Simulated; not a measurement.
# Cr3Rh: magnetic states, part 3 of 3

The task, for Cr3Rh: find which magnetic order is lowest.

DFT PBE, scalar-relativistic, plane waves, PAW for the base; runs at other levels say so in their headings and inputs.

## 4. Start: ferrimagnetic in the cell, signs +-+, with r2SCAN

File input.yaml:

```yaml
crystal:
  lattice:
    - [0.0, 2.9623899571, 2.9623899571]
    - [2.9623899571, 0.0, 2.9623899571]
    - [2.9623899571, 2.9623899571, 0.0]
  atoms:
    - { symbol: Cr, position: [0.25, 0.25, 0.25], spin: 3.0 }
    - { symbol: Cr, position: [0.75, 0.75, 0.75], spin: -3.0 }
    - { symbol: Cr, position: [0.5, 0.5, 0.5], spin: 3.0 }
    - { symbol: Rh, position: [0.0, 0.0, 0.0] }
basis:
  ecutwfc: 500
kpoints:
  mp_grid: { grid: [12, 12, 12] }
hamiltonian:
  xc: r2scan
scf:
  occupations: { method: gaussian, width: 0.1 }
  lower_state_search: "off"
output:
  forces: true
  stress: true
  eigenvalues: true
  populations: true
magnetization:
  spin_polarized: true
```

Started as:

```sh
$ dft run input.yaml --threads 1 --pin off --max-ram 2560MiB --backend cpu --events-out ev --progress --plain --runs-dir out
```

What it wrote:

```text
Warning: RAYON_NUM_THREADS=1 ignored (pool sized by the plan → 1); use --threads N
Engine: dft, x86_64-unknown-linux-gnu
Pseudopotentials: kind: paw
Pseudopotential: Cr, paw, valence charge 14, recommended cutoff 500 eV (meta_gga), Cr.paw
Pseudopotential: Rh, paw, valence charge 17, recommended cutoff 500 eV (meta_gga), Rh.paw
Functional definition: r2SCAN
  parameter k0 = 0.174
  parameter k1 = 0.065
  parameter a1 = 4.9479
  exchange = r2scan_x(k0 = k0, k1 = k1, a1 = a1)
  correlation = r2scan_c
Crystal: 4 atoms, lattice volume = 51.994 Å³
Basis set: ecut = 500 eV, 1363 PW (Γ), exchange–correlation on 128×128×128 points (64 copies of the dense FFT grid, shifted against one another)
Bands: 41, of which v1, the nominal top of the filled ones, is band 30 counted from 1 (29 counted from 0)
Symmetry: 24 space group operations
Space group: F-43m (ITA 216), of the structure as read, at distance tolerance 3.7e-5 Å
Magnetic group: BNS 216.74 (UNI 1576), of the structure as read, at distance tolerance 3.7e-5 Å
k-points: 72 of 1728 (time reversal used)
Non-local potential: Cr, projectors of the file, l = 0: 3, l = 1: 2, l = 2: 3, l = 3: 1
Non-local potential: Rh, projectors of the file, l = 0: 3, l = 1: 2, l = 2: 2, l = 3: 1
PAW form: soft (Blöchl's): semilocal exchange-correlation on the pseudo side does not see the compensation charge
PAW frozen core: Cr, regenerated for the run's functional (the file was generated under x = pbe(κ = 0.804, μ = 0.2195149727645171), c = pbe(β = 0.06672455060314922))
PAW frozen core: Rh, regenerated for the run's functional (the file was generated under x = pbe(κ = 0.804, μ = 0.2195149727645171), c = pbe(β = 0.06672455060314922))
PAW one-centre angular grid: Cr, 590 points (default); XC on 160 Gauss nodes
PAW one-centre angular grid: Rh, 590 points (default); XC on 160 Gauss nodes
Initial density: superposition of atomic densities (chi_scale 0.1, normalization cell, long waves kept (reshape's long-wave potential 0.00 eV rms))
Starting moments: Σ|m| = 9 μB on 3 of 4 sites
Initial wavefunctions: pseudopotential atomic-orbital guess
Functional: x = r2scan, c = r2scan; τ floored in thin density (d = 2e-4 eV/Å³)
SCF iter   1: F=-16548.899877 eV  HF=-16564.752012 eV  |F-HF|=1.59e1  |Δ(HF+E_count)|=         —  Δρ=1.01e-1 (↑8.98e-2 ↓1.01e-1)  dr2=2.03e1  dr2_τ=1.56e-1  dr2_m=4.93e-1  M=2.291 μB ∫|m|=6.854 μB  β_m=0.30  ethr=3.10e-3  ⟨swp⟩=4.4  Hψ=18856  notcnv=0
preconditioner: auto → Kerker (q_TF=auto, 2.786 Å⁻¹)  [metal: Δε(μ)=0.008 eV  Ē_g=6.254 eV  σ=0.100 eV  W_gap=0.04  n_scr=14 (ndim 8)  ℏωp=26.8 eV  f_vac=0.000  D(μ)=8.08/eV (n_scr^D=136)]
spin=Collinear: Kerker preconditioning applied to the charge; magnetization (m = ρ↑ − ρ↓) channel mixes plain (no charge-response kernel on spin).
SCF iter   2: F=-16555.786589 eV  HF=-16562.223648 eV  |F-HF|=6.44e0  |Δ(HF+E_count)|=    2.53e0  Δρ=9.24e-2 (↑9.24e-2 ↓4.27e-2)  dr2=8.66e0  dr2_τ=1.69e-1  dr2_m=7.35e-1  M=1.335 μB ∫|m|=7.436 μB  β_m=0.30  ethr=3.10e-3  ⟨swp⟩=2.0  Hψ=12541  notcnv=0  defer=419  κ⁻¹=1.0e0(r=1)
SCF iter   3: F=-16559.308757 eV  HF=-16562.017497 eV  |F-HF|=2.71e0  |Δ(HF+E_count)|=   2.06e-1  Δρ=5.56e-2 (↑2.78e-2 ↓5.56e-2)  dr2=3.88e0  dr2_τ=4.28e-2  dr2_m=1.48e-1  M=2.487 μB ∫|m|=7.503 μB  β_m=0.30  ethr=3.10e-3  ⟨swp⟩=2.2  Hψ=9029  notcnv=0  defer=417  κ⁻¹=1.0e-1(r=2)
SCF iter   4: F=-16561.565483 eV  HF=-16561.843768 eV  |F-HF|=2.78e-1  |Δ(HF+E_count)|=   1.74e-1  Δρ=2.83e-2 (↑2.83e-2 ↓2.15e-2)  dr2=7.59e-1  dr2_τ=1.75e-2  dr2_m=1.27e-1  M=1.742 μB ∫|m|=7.851 μB  β_m=0.30  ethr=3.10e-3  ⟨swp⟩=2.1  Hψ=8935  notcnv=0  defer=418  κ⁻¹=1.8e-2(r=3)
SCF iter   5: F=-16561.919617 eV  HF=-16561.884369 eV  |F-HF|=3.52e-2  |Δ(HF+E_count)|=   4.06e-2  Δρ=1.75e-2 (↑1.75e-2 ↓1.34e-2)  dr2=1.46e-1  dr2_τ=4.92e-3  dr2_m=6.13e-2  M=1.850 μB ∫|m|=7.903 μB  β_m=1.20  ethr=1.29e-3  ⟨swp⟩=2.6  Hψ=8880  notcnv=0  defer=418
Mixer restart at iter 5: flushing history
spin-set hold released at iteration 5 (the charge has settled, or the pull on large starting moments outlasts its swing): the magnetisation degrees of freedom join the quasi-Newton model from the next iteration; the mixer history was flushed
SCF iter   6: F=-16561.972224 eV  HF=-16561.942334 eV  |F-HF|=2.99e-2  |Δ(HF+E_count)|=   5.80e-2  Δρ=1.22e-2 (↑1.22e-2 ↓8.60e-3)  dr2=1.13e-1  dr2_τ=2.67e-3  dr2_m=1.52e-2  M=1.509 μB ∫|m|=7.836 μB  β_m=1.20  ethr=2.48e-4  ⟨swp⟩=2.6  Hψ=11552  notcnv=0  defer=418  κ⁻¹=1.0e0(r=1)
SCF iter   7: F=-16562.018961 eV  HF=-16561.965709 eV  |F-HF|=5.33e-2  |Δ(HF+E_count)|=   2.34e-2  Δρ=9.06e-3 (↑9.06e-3 ↓7.07e-3)  dr2=6.05e-2  dr2_τ=1.57e-3  dr2_m=6.12e-3  M=1.386 μB ∫|m|=7.784 μB  β_m=1.20  ethr=1.91e-4  ⟨swp⟩=2.0  Hψ=7299  notcnv=0  defer=418  κ⁻¹=5.2e-2(r=2)
SCF iter   8: F=-16562.051136 eV  HF=-16562.020616 eV  |F-HF|=3.05e-2  |Δ(HF+E_count)|=   5.49e-2  Δρ=5.49e-3 (↑5.49e-3 ↓4.52e-3)  dr2=3.10e-2  dr2_τ=5.35e-4  dr2_m=2.03e-3  M=1.047 μB ∫|m|=7.596 μB  β_m=1.20  ethr=1.03e-4  ⟨swp⟩=2.0  Hψ=11218  notcnv=0  defer=418  κ⁻¹=2.9e-2(r=3)
SCF iter   9: F=-16562.070882 eV  HF=-16562.045580 eV  |F-HF|=2.53e-2  |Δ(HF+E_count)|=   2.50e-2  Δρ=4.24e-3 (↑4.24e-3 ↓3.37e-3)  dr2=1.17e-2  dr2_τ=2.98e-4  dr2_m=2.21e-3  M=0.973 μB ∫|m|=7.537 μB  β_m=1.20  ethr=5.25e-5  ⟨swp⟩=1.7  Hψ=7619  notcnv=0  defer=415  κ⁻¹=2.3e-2(r=4)
[... 25 lines left out ...]
SCF iter  35: F=-16562.091897 eV  HF=-16562.090657 eV  |F-HF|=1.24e-3  |Δ(HF+E_count)|=   1.08e-2  Δρ=3.49e-3 (↑2.27e-3 ↓3.49e-3)  dr2=1.94e-3  dr2_τ=1.32e-4  dr2_m=3.54e-3  M=0.863 μB ∫|m|=7.272 μB  β_m=1.20  ethr=1.98e-7  ⟨swp⟩=3.2  Hψ=13118  notcnv=0  defer=381  κ⁻¹=1.4e-5(r=8)
SCF iter  36: F=-16562.095262 eV  HF=-16562.094224 eV  |F-HF|=1.04e-3  |Δ(HF+E_count)|=   3.57e-3  Δρ=2.98e-3 (↑1.75e-3 ↓2.98e-3)  dr2=1.65e-3  dr2_τ=8.89e-5  dr2_m=2.38e-3  M=0.829 μB ∫|m|=7.222 μB  ethr=1.98e-7  ⟨swp⟩=6.5  Hψ=32787  notcnv=0
Mixer restart at iter 36: flushing history
iteration 36: the SCF's residuals had fallen too slowly under its mixing. It goes on by minimising its free energy, and can end on another state than longer mixing would; under `scf.algorithm: density_mixing` no SCF does so, but by `scf.convergence.dm_fallback`
SCF iter  37: F=-16560.819662 eV  HF=-16562.581721 eV  |F-HF|=1.76e0  |Δ(HF+E_count)|=   4.87e-1  Δρ=3.78e-2 (↑2.53e-2 ↓3.78e-2)  dr2=1.91e0  dr2_τ=1.47e-2  dr2_m=1.55e-1  M=-1.552 μB ∫|m|=6.639 μB  ethr=1.98e-7  ⟨swp⟩=5.2  Hψ=38231  notcnv=0
SCF iter  38: F=-16562.912610 eV  HF=-16563.222158 eV  |F-HF|=3.10e-1  |Δ(HF+E_count)|=   6.40e-1  Δρ=1.74e-2 (↑5.02e-3 ↓1.74e-2)  dr2=3.19e-1  dr2_τ=2.56e-3  dr2_m=2.08e-2  M=-3.109 μB ∫|m|=8.939 μB  ethr=1.98e-7  ⟨swp⟩=6.1  Hψ=35095  notcnv=0
SCF iter  39: F=-16563.203239 eV  HF=-16563.205302 eV  |F-HF|=2.06e-3  |Δ(HF+E_count)|=   1.69e-2  Δρ=1.64e-3 (↑6.86e-4 ↓1.64e-3)  dr2=2.36e-3  dr2_τ=2.58e-5  dr2_m=3.10e-4  M=-3.116 μB ∫|m|=9.013 μB  ethr=1.98e-7  ⟨swp⟩=5.0  Hψ=28641  notcnv=0
SCF iter  40: F=-16563.205338 eV  HF=-16563.205344 eV  |F-HF|=6.36e-6  |Δ(HF+E_count)|=   4.23e-5  Δρ=8.03e-5 (↑8.03e-5 ↓7.43e-5)  dr2=8.48e-6  dr2_τ=1.90e-7  dr2_m=6.46e-7  M=-3.118 μB ∫|m|=9.039 μB  ethr=1.98e-7  ⟨swp⟩=3.9  Hψ=23750  notcnv=0
SCF iter  41: F=-16563.205346 eV  HF=-16563.205346 eV  |F-HF|=9.42e-8  |Δ(HF+E_count)|=   1.45e-6  Δρ=1.15e-5 (↑1.01e-5 ↓1.15e-5)  dr2=1.36e-7  dr2_τ=8.10e-9  dr2_m=8.41e-9  M=-3.118 μB ∫|m|=9.040 μB  ethr=1.44e-8  ⟨swp⟩=2.0  Hψ=18145  notcnv=0
SCF iter  42: F=-16563.205346 eV  HF=-16563.205346 eV  |F-HF|=1.35e-9  |Δ(HF+E_count)|=   1.39e-9  Δρ=1.36e-6 (↑1.36e-6 ↓1.29e-6)  dr2=1.95e-9  dr2_τ=5.22e-11  dr2_m=3.06e-10  M=-3.118 μB ∫|m|=9.041 μB  ethr=1.69e-10  ⟨swp⟩=2.0  Hψ=18211  notcnv=0
SCF iter  43: F=-16563.205346 eV  HF=-16563.205346 eV  |F-HF|=1.35e-9  |Δ(HF+E_count)|=    0.00e0  Δρ=1.36e-6 (↑1.36e-6 ↓1.29e-6)  dr2=1.96e-9  dr2_τ=5.23e-11  dr2_m=3.06e-10  M=-3.118 μB ∫|m|=9.041 μB  ethr=3.31e-12  ⟨swp⟩=1.3  Hψ=17602  notcnv=0
SCF 1 converged in 43 iterations: F = -16563.205346 eV  dr2 = 1.96e-9
SCF converged after 43 iterations
Magnetization: -3.1179 μB (27.9410 up, 31.0590 down)
Absolute magnetization: 9.0292 μB (∫|ρ↑−ρ↓|, with the PAW one-centre terms)
Spin contamination: 2.4303 ħ² per cell (⟨S²⟩ above its minimum at these occupations)
Per-site moments (μB) at R_I (Å): [(-2.658368390999577, 1.0582707954903534), (-2.6583867702498933, 1.0582707954903534), (2.6343665491550494, 1.0582707954903534), (-0.3665269326927331, 1.0582707954903534)]
Free energy (F): -16563.205346 eV
Harris-Foulkes:  -16563.205346 eV  (|F-HF|=1.35e-9)
Internal energy: -16563.181615 eV  (E = F + TS)
E sigma→0 (E₀):  -16563.193480 eV
Entropy (-TS):   -0.023730 eV (-5.933 meV/atom)
Fermi energy:    18.791702 eV
--- Per-component energies (eV) ---
  E_band       = -657.664119
  E_kinetic    = 1603.594854
  E_local      = -5400.719204  (includes V_loc(G=0)·N_el)
  E_nonlocal   = 601.555787
  E_hartree    = 2209.844432
  E_xc         = -629.167635
  E_vxc        = -914.467763  (∫ρ·V_xc dr)
  E_paw        = -7219.647674  (= ΣΔE_a)
  E_vpaw       = -1026.935036  (= ΣTr[D̂ρ^β])
  E_aug_tail   = 0.001189  (compensation charges beyond the density's cutoff)
  E_vtau       = 59.620735  (kinetic-family band-sum trace: ∫τ·v_τ [+ j·A + Jᵃ·Aᵃ] dr)
  E_ewald      = -7727.456422
  E_core_change = -1.186941  (= ΣΔE_core)
  E_smearing   = -0.023730  (= −TS)
  E_closure    = -0.000000  (closes the sum)
  Σ components = -16563.205346   (vs F -16563.205346, Δ=0.00e0)
--- Forces (eV/Å), atoms counted from 1 ---
  atom   1  Cr    -0.00000000     0.00000000     0.00000000
  atom   2  Cr     0.00000000    -0.00000000     0.00000000
  atom   3  Cr    -0.00000000    -0.00000000     0.00000000
  atom   4  Rh     0.00000000    -0.00000000     0.00000000
  max |Σ_I F_I| component: 3.70e-17 eV/Å
--- Stress (GPa, compression-positive) ---
        7.994477       0.000000       0.000000
        0.000000       7.994477      -0.000000
        0.000000      -0.000000       7.994477
  P = ⅓ Tr σ = 7.9945 GPa (79.945 kbar)
--- Band table (eV; the first three rows and the last of 144) ---
  k-point 0 ↑: bands = ["-61.8767", "-57.0859", "-53.3571", "-53.3280", "-28.9887", "-28.9887", "-28.9887", "-27.2484", "-27.2484", "-27.2484", "-23.5521", "-23.5521", "-23.5521", "-23.4292", "-23.4292", "-23.4292", "10.5067", "14.2252", "14.2252", "14.8148", "14.8148", "14.8148", "17.2086", "17.2086", "17.2086", "17.8170", "17.8170", "17.8170", "19.2671", "19.2671", "20.9859", "20.9859", "22.3932", "22.3932", "22.3932", "22.5589", "22.5589", "28.5000", "28.5000", "28.5000", "29.1625"]
  k-point 1 ↑: bands = ["-61.8767", "-57.0858", "-53.3567", "-53.3286", "-28.9889", "-28.9889", "-28.9888", "-27.2487", "-27.2487", "-27.2484", "-23.5497", "-23.5497", "-23.5478", "-23.4339", "-23.4311", "-23.4311", "10.6197", "14.2798", "14.2798", "14.7831", "14.8398", "14.8398", "17.1767", "17.1767", "17.2413", "17.7200", "17.7200", "17.7294", "19.3762", "19.3762", "20.9598", "20.9598", "22.1573", "22.3327", "22.3327", "22.5160", "22.5160", "27.5396", "28.3301", "28.3301", "28.8502"]
  k-point 2 ↑: bands = ["-61.8765", "-57.0856", "-53.3556", "-53.3302", "-28.9893", "-28.9893", "-28.9889", "-27.2497", "-27.2497", "-27.2486", "-23.5428", "-23.5428", "-23.5367", "-23.4462", "-23.4366", "-23.4366", "10.9514", "14.4368", "14.4368", "14.7151", "14.9155", "14.9155", "17.0796", "17.0796", "17.3105", "17.4497", "17.4882", "17.4882", "19.6379", "19.6379", "20.8990", "20.8990", "21.6037", "22.1690", "22.1690", "22.3831", "22.3831", "26.0766", "27.9646", "27.9646", "28.6963"]
  k-point 71 ↓: bands = ["-62.3079", "-57.0013", "-57.0013", "-53.5730", "-29.4583", "-29.4435", "-29.4435", "-27.2359", "-27.1846", "-27.1490", "-27.1490", "-27.0993", "-27.0990", "-23.7062", "-23.7062", "-23.6978", "13.5981", "13.8416", "13.8416", "14.4729", "15.1918", "15.3767", "16.1757", "16.1757", "16.6653", "16.6653", "17.0421", "17.5699", "18.2570", "18.4618", "18.4618", "18.6391", "19.3591", "20.1496", "20.1496", "21.4388", "21.4388", "21.4801", "21.7258", "22.0547", "30.4615"]
--- Löwdin populations: 4 sites ---
  site symbol       q [e]    m [muB]
     0     Cr     13.8043    -2.9423
     1     Cr     13.8043    -2.9423
     2     Cr     13.8099     3.0223
     3     Rh     17.1013    -0.3277
  spilling = 0.008139 (of n_electrons = 59.000000)
```

Wall time 12 min (1 thread of Intel Xeon at 2.50GHz (Skylake/Cascade Lake), shared host); peak memory 1.2 GiB.

Read-out: -4140.7984 eV/atom at zero smearing, pressure 7.99 GPa and no gap on the mesh. Site moments in spheres: Cr -2.66 (×2), Cr +2.63, Rh -0.37 μB; cell moment -3.12 μB. The log warns that the starting moments were lost.

## 5. Which state is lowest with r2SCAN

All runs keep the base geometry. Signs run over the atoms with starting moments. Energies are extrapolated to zero smearing. Site moments are spin moments in atom-centred spheres that scale with the neighbour distance.

| start | ends | energy above the lowest (meV/atom) | site moments (μB) | gap on the mesh (eV) | pressure (GPa) | CPU time |
| --- | --- | --- | --- | --- | --- | --- |
| ferromagnetic | ferrimagnetic | 0.00 | Cr +2.66 (×2), Cr -2.63, Rh +0.37 | metal | 8.0 | 2 min |
| ferrimagnetic in the cell, signs +-+ | ferrimagnetic | 0.00 | Cr -2.66 (×2), Cr +2.63, Rh -0.37 | metal | 8.0 | 12 min |
| no spin | non-magnetic (imposed) | 431 | none | metal | -15.8 | 34 s |

## 6. Outcome

This closing draws on all 3 parts.

```
                quantity                                                               value
lowest state with r2SCAN  ferrimagnetic; moments Cr +2.66 (×2), Cr -2.63, Rh +0.37 μB; metal
```

In words: The lowest state with r2SCAN is ferrimagnetic, with site moments Cr +2.66 (×2), Cr -2.63, Rh +0.37 μB; the best non-magnetic state lies 431 meV/atom higher. Only these starts were tried, so a lower state is not ruled out. The magnetic state reached may not be the lowest one. 
